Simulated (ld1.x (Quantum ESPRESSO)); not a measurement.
# Ge: related potentials compared

One potential is built and tested. Then a few of its settings are changed, to learn what that costs or gains.

The numbers are computed with ld1.x (Quantum ESPRESSO) 7.5 (BLYP, scalar-relativistic, spin-unpolarised reference atom).

1 further run of the same task is left out (it didn't finish).

### 1 The design

Typed settings, in words:

| Quantity | Value |
| --- | --- |
| element | germanium (Ge, Z = 32) |
| type | ultrasoft |
| frozen core | [Ne] |
| valence charge | 22 |
| reference configuration | 3s2 3p6 3d10 4s1.75 4p2.25 |
| partial waves | 3s (bound): rcut 0.90, rcutus 1.05 bohr; 4s (bound): rcut 0.90, rcutus 1.05 bohr; 3p (bound): rcut 0.90, rcutus 1.26 bohr; 4p (bound): rcut 0.90, rcutus 1.26 bohr; 3d (bound): rcut 0.55, rcutus 0.65 bohr; 3d channel at -1.15 Ry: rcut 0.55, rcutus 0.65 bohr; 4f channel at -0.05 Ry: rc 1.05 bohr |
| local potential | the f channel |
| core correction | a·sin(br)/r model core, default radius (core density twice the valence density) |
| augmentation charge | PSQ, inside the norm-conserving radii |

### 2 Generation of the first potential

Input file Ge.in:

```
 &input
   title='Ge', zed=32., rel=1, dft='BLYP', iswitch=3,
   config='[Ar] 3d10 4s1.75 4p2.25 4f-2',
   nld=4, rlderiv=1.40, eminld=-14.0, emaxld=5.0, deld=0.04
 /
 &inputp
   pseudotype=3, tm=.true., lloc=3,
   nlcc=.true.,
   which_augfun='PSQ', rmatch_augfun_nc=.true.,
   file_pseudopw='Ge.UPF', file_wfcaegen='ae.wfc', file_wfcncgen='nc.wfc', file_beta='beta', file_chi='chi', file_wfcusgen='us.wfc'
 /
7
3S  1  0   2.00   0.00  0.90  1.05  0.0
4S  2  0   1.75   0.00  0.90  1.05  0.0
3P  2  1   6.00   0.00  0.90  1.26  0.0
4P  3  1   2.25   0.00  0.90  1.26  0.0
3D  3  2  10.00   0.00  0.55  0.65  0.0
3D  3  2   0.00  -1.15  0.55  0.65  0.0
4F  4  3  -2.00  -0.05  1.05  1.05  0.0
 &test
   configts(1)='3s2 3p6 3d10 4s1.75 4p2.25'
 /
```

Launch:

```
$ ld1.x < Ge.in > Ge.out
```

What the program wrote to Ge.out (without the banner and most projector matrices):

```text
     Program LD1 v.7.5
     --------------------------- All-electron run ----------------------------

     Ge
     scalar relativistic calculation

     atomic number is 32.00
     dft =BLYP   lsd =0 sic =0 latt =0  beta=0.20 tr2=1.0E-14
     Exchange-correlation= BLYP
                           (   1   3   1   3   0   0   0)
     mesh =1207 r(mesh) = 100.41023 a.u. xmin = -7.00 dx = 0.01250
     1 Ry =  13.60569312 eV, c = 137.03599908

     n l     nl                  e(Ry)          e(Ha)          e(eV)
     1 0     1S 1( 2.00)      -805.8728      -402.9364    -10964.4576
     2 0     2S 1( 2.00)      -100.8723       -50.4362     -1372.4376
     2 1     2P 1( 6.00)       -88.1695       -44.0847     -1199.6068
     3 0     3S 1( 2.00)       -12.3919        -6.1960      -168.6010
     3 1     3P 1( 6.00)        -8.5135        -4.2568      -115.8326
     3 2     3D 1(10.00)        -2.1776        -1.0888       -29.6280
     4 0     4S 1( 1.75)        -0.8760        -0.4380       -11.9188
     4 1     4P 1( 2.25)        -0.2912        -0.1456        -3.9621

     final scf error:  2.4E-15 reached in  37 iterations

     Etot =   -4198.329475 Ry,   -2099.164738 Ha,  -57121.182469 eV

     Ekin =    4274.581775 Ry,    2137.290888 Ha,   58158.647866 eV
     Encl =  -10116.482029 Ry,   -5058.241015 Ha, -137641.749973 eV
     Eh   =    1803.340525 Ry,     901.670263 Ha,   24535.697785 eV
     Exc  =    -159.769747 Ry,     -79.884874 Ha,   -2173.778148 eV

     normalization and overlap integrals

     s(1S/1S) =  1.000000  <r> =   0.0470  <r2> =    0.0030  r(max) =   0.0309
     s(2S/2S) =  1.000000  <r> =   0.2101  <r2> =    0.0520  r(max) =   0.1754
     s(2P/2P) =  1.000000  <r> =   0.1837  <r2> =    0.0414  r(max) =   0.1418
     s(3S/3S) =  1.000000  <r> =   0.6243  <r2> =    0.4498  r(max) =   0.5402
     s(3P/3P) =  1.000000  <r> =   0.6471  <r2> =    0.4933  r(max) =   0.5402
     s(3D/3D) =  1.000000  <r> =   0.7366  <r2> =    0.6970  r(max) =   0.5012
     s(4S/4S) =  1.000000  <r> =   2.0991  <r2> =    5.1026  r(max) =   1.7277
     s(4P/4P) =  1.000000  <r> =   2.8807  <r2> =    9.9464  r(max) =   2.1908

     ------------------------ End of All-electron run ------------------------

     --------------------- Generating US pseudopotential ---------------------

      Generating local pot.: lloc=3, matching radius rcloc =   1.0500

      Computing core charge for nlcc:

       r > 0.28 : true rho core
       r < 0.28 : rho core = a sin(br)/r    a= 111.56  b=   9.27

      Integrated core pseudo-charge :   4.73
      Wfc-us  3S rcutus= 1.061  Estimated cut-off energy=    48.46 Ry
      Wfc-us  4S rcutus= 1.061  Estimated cut-off energy=    99.54 Ry
      Wfc-us  3P rcutus= 1.264  Estimated cut-off energy=    54.28 Ry
      Wfc-us  4P rcutus= 1.264  Estimated cut-off energy=   103.21 Ry
      Wfc-us  3D rcutus= 0.644  Estimated cut-off energy=   272.35 Ry
      Wfc-us  3D rcutus= 0.644  Estimated cut-off energy=   275.40 Ry

     Q pseudized with Bessel functions
     Expected ecutrho=    1242.5994 due to l1=  2   l2=  2

     ------------------- End of pseudopotential generation -------------------

     [... the all-electron block is printed once more ...]


     Computing logarithmic derivative in   1.40570
     Computing logarithmic derivative in   1.40570
     Computing the partial wave expansion
     R is outside the sphere for l=    0 j= 0.00
     R is outside the sphere for l=    0 j= 0.00
     R is outside the sphere for l=    1 j= 0.00
     R is outside the sphere for l=    1 j= 0.00
     R is outside the sphere for l=    2 j= 0.00
     R is outside the sphere for l=    2 j= 0.00
       no projector for channel:   3

     ---------------------- Testing the pseudopotential ----------------------

     Ge
     scalar relativistic calculation

     atomic number is 32.00   valence charge is 22.00
     dft =BLYP   lsd =0 sic =0 latt =0  beta=0.20 tr2=1.0E-14
     mesh =1207 r(mesh) = 100.41023 xmin = -7.00 dx = 0.01250

     n l     nl             e AE (Ry)        e PS (Ry)    De AE-PS (Ry)
     1 0     3S   1( 2.00)      -12.39194      -12.39179       -0.00015
     2 1     3P   1( 6.00)       -8.51354       -8.51340       -0.00014
     3 2     3D   1(10.00)       -2.17762       -2.17751       -0.00010
     2 0     4S   1( 1.75)       -0.87602       -0.87600       -0.00002
     3 1     4P   1( 2.25)       -0.29121       -0.29118       -0.00003

     eps = 2.6E-15  iter =  9

     Etot =   -4198.329475 Ry,   -2099.164738 Ha,  -57121.182469 eV
     Etotps =  -610.892895 Ry,    -305.446448 Ha,   -8311.621262 eV

     Ekin =     281.248977 Ry,     140.624488 Ha,    3826.587266 eV
     Encl =   -1343.547502 Ry,    -671.773751 Ha,  -18279.895012 eV
     Ehrt =     500.332197 Ry,     250.166098 Ha,    6807.366327 eV
     Ecxc =     -77.800524 Ry,     -38.900262 Ha,   -1058.530048 eV
     (Ecc =     -23.862177 Ry,     -11.931089 Ha,    -324.661464 eV)
     Epseu=      28.873958 Ry,      14.436979 Ha,     392.850205 eV

     ---------------------- End of pseudopotential test ----------------------
```

Wall time 1.1 s (1 thread, shared host). This counts the later configuration tests of the new file too.

All-electron and pseudo partial waves u(r) = r·R(r), from the program's wave files:

| r (bohr) | 4s AE | 4s PS |
| --- | --- | --- |
| 0.063 | 0.0119 | -0.2150 |
| 0.126 | 0.2085 | -0.4100 |
| 0.189 | 0.1604 | -0.5677 |
| 0.252 | -0.0075 | -0.6755 |
| 0.315 | -0.1775 | -0.7270 |
| 0.378 | -0.2952 | -0.7222 |
| 0.441 | -0.3481 | -0.6671 |
| 0.504 | -0.3432 | -0.5722 |
| 0.567 | -0.2947 | -0.4503 |
| 0.630 | -0.2169 | -0.3148 |
| 0.693 | -0.1221 | -0.1770 |
| 0.756 | -0.0195 | -0.0455 |
| 0.819 | 0.0843 | 0.0750 |
| 0.882 | 0.1847 | 0.1829 |
| 0.945 | 0.2788 | 0.2789 |
| 1.008 | 0.3648 | 0.3649 |
| 1.071 | 0.4418 | 0.4418 |
| 1.134 | 0.5095 | 0.5095 |
| 1.197 | 0.5678 | 0.5678 |
| 1.260 | 0.6173 | 0.6173 |
| 1.323 | 0.6583 | 0.6583 |
| 1.386 | 0.6915 | 0.6915 |
| 1.449 | 0.7176 | 0.7176 |
| 1.512 | 0.7370 | 0.7370 |
| 1.575 | 0.7507 | 0.7507 |
| 1.638 | 0.7591 | 0.7591 |

### 3 Testing the new file in other configurations

Input file Ge.test.in:

```
 &input
   title='Ge', zed=32., rel=1, dft='BLYP', iswitch=2,
   config='[Ar] 3d10 4s1.75 4p2.25 4f-2'
 /
 &test
   file_pseudo='Ge.UPF', nconf=8,
   configts(1)='3s2 3p6 3d10 4s1.75 4p2.25',
   configts(2)='3s2 3p6 3d10 4s2 4p2',
   configts(3)='3s2 3p6 3d10 4s2 4p1',
   configts(4)='3s2 3p6 3d10 4s2 4p0',
   configts(5)='3s2 3p6 3d9 4s2 4p3',
   configts(6)='3s2 3p6 3d10 4s0 4p4',
   configts(7)='3s1 3p6 3d10 4s2 4p2',
   configts(8)='3s2 3p6 3d10 4s0 4p0'
 /
```

Launch:

```
$ ld1.x < Ge.test.in > Ge.test.out
```

Ge.test.out, the pseudopotential blocks:

```text
     ---------------------- Testing the pseudopotential ----------------------

     Ge
     scalar relativistic calculation

     atomic number is 32.00   valence charge is 22.00
     dft =BLYP   lsd =0 sic =0 latt =0  beta=0.20 tr2=1.0E-14
     mesh =1207 r(mesh) = 100.41023 xmin = -7.00 dx = 0.01250

     n l     nl             e AE (Ry)        e PS (Ry)    De AE-PS (Ry)
     1 0     3S   1( 2.00)      -12.39194      -12.39179       -0.00015
     2 1     3P   1( 6.00)       -8.51354       -8.51340       -0.00014
     3 2     3D   1(10.00)       -2.17762       -2.17751       -0.00010
     2 0     4S   1( 1.75)       -0.87602       -0.87600       -0.00002
     3 1     4P   1( 2.25)       -0.29121       -0.29118       -0.00003

     eps = 6.8E-15  iter =  8

     Etot =   -4198.329475 Ry,   -2099.164738 Ha,  -57121.182471 eV
     Etotps =  -610.892895 Ry,    -305.446447 Ha,   -8311.621256 eV

     Ekin =     281.248975 Ry,     140.624487 Ha,    3826.587243 eV
     Encl =   -1343.547502 Ry,    -671.773751 Ha,  -18279.895003 eV
     Ehrt =     500.332196 Ry,     250.166098 Ha,    6807.366322 eV
     Ecxc =     -77.800524 Ry,     -38.900262 Ha,   -1058.530048 eV
     (Ecc =     -23.862177 Ry,     -11.931089 Ha,    -324.661464 eV)
     Epseu=      28.873959 Ry,      14.436980 Ha,     392.850229 eV

     ---------------------- End of pseudopotential test ----------------------
```

7 tests gave no usable energy difference (3s2 3p6 3d10 4s2 4p2; 3s2 3p6 3d10 4s2 4p1; 3s2 3p6 3d10 4s2 4p0; 3s2 3p6 3d9 4s2 4p3; others); the test run stopped with "negative rho".

### 4 Scattering by logarithmic derivatives

Taken from the files of the generation run. The phase is arctan(r·u′/u) with u = r·R, unwrapped, with energies in Ry. A pole is an energy at which the radial function vanishes at the test radius. The pseudo phase is shifted by a multiple of π to meet the all-electron one at the reference energy. Levels narrower than the energy grid can be missing from the poles. Left out: p, where the overlap operator is not positive , so their phases aren't trusted. The last column is the largest difference on the grid between −1 and +1 Ry.

| channel | radius (bohr) | reference (Ry) | poles AE | poles PS | window around the reference with phases within 0.05 rad (Ry) | largest difference near zero (rad) |
| --- | --- | --- | --- | --- | --- | --- |
| s | 1.41 | -0.88 | -12.15 | -12.15 | the whole range | 0.001 |
| d | 1.41 | -2.18 | -1.45 | -1.45 | the whole range | 0.000 |
| f | 1.41 | -0.05 | none | none | the whole range | 0.000 |

Phases (rad) along the scan:

| E (Ry) | s AE | s PS | d AE | d PS |
| --- | --- | --- | --- | --- |
| -14.00 | 1.293 | 1.293 | 1.378 | 1.378 |
| -13.04 | 1.123 | 1.123 | 1.371 | 1.371 |
| -12.08 | -1.599 | -1.599 | 1.363 | 1.363 |
| -11.12 | -1.734 | -1.734 | 1.353 | 1.353 |
| -10.16 | -1.774 | -1.774 | 1.342 | 1.342 |
| -9.20 | -1.801 | -1.801 | 1.329 | 1.329 |
| -8.24 | -1.825 | -1.825 | 1.313 | 1.313 |
| -7.28 | -1.851 | -1.851 | 1.292 | 1.292 |
| -6.32 | -1.880 | -1.880 | 1.264 | 1.264 |
| -5.36 | -1.916 | -1.916 | 1.223 | 1.223 |
| -4.40 | -1.962 | -1.962 | 1.149 | 1.149 |
| -3.44 | -2.025 | -2.025 | 0.954 | 0.954 |
| -2.48 | -2.116 | -2.116 | -0.457 | -0.457 |
| -1.52 | -2.258 | -2.258 | -1.550 | -1.550 |
| -0.56 | -2.502 | -2.502 | -1.729 | -1.729 |
| 0.40 | -2.930 | -2.930 | -1.822 | -1.822 |
| 1.36 | -3.510 | -3.511 | -1.901 | -1.902 |
| 2.32 | -3.967 | -3.969 | -1.993 | -1.994 |
| 3.28 | -4.231 | -4.233 | -2.123 | -2.124 |
| 4.24 | -4.383 | -4.387 | -2.335 | -2.339 |

(Continued in part 2 of 2.)
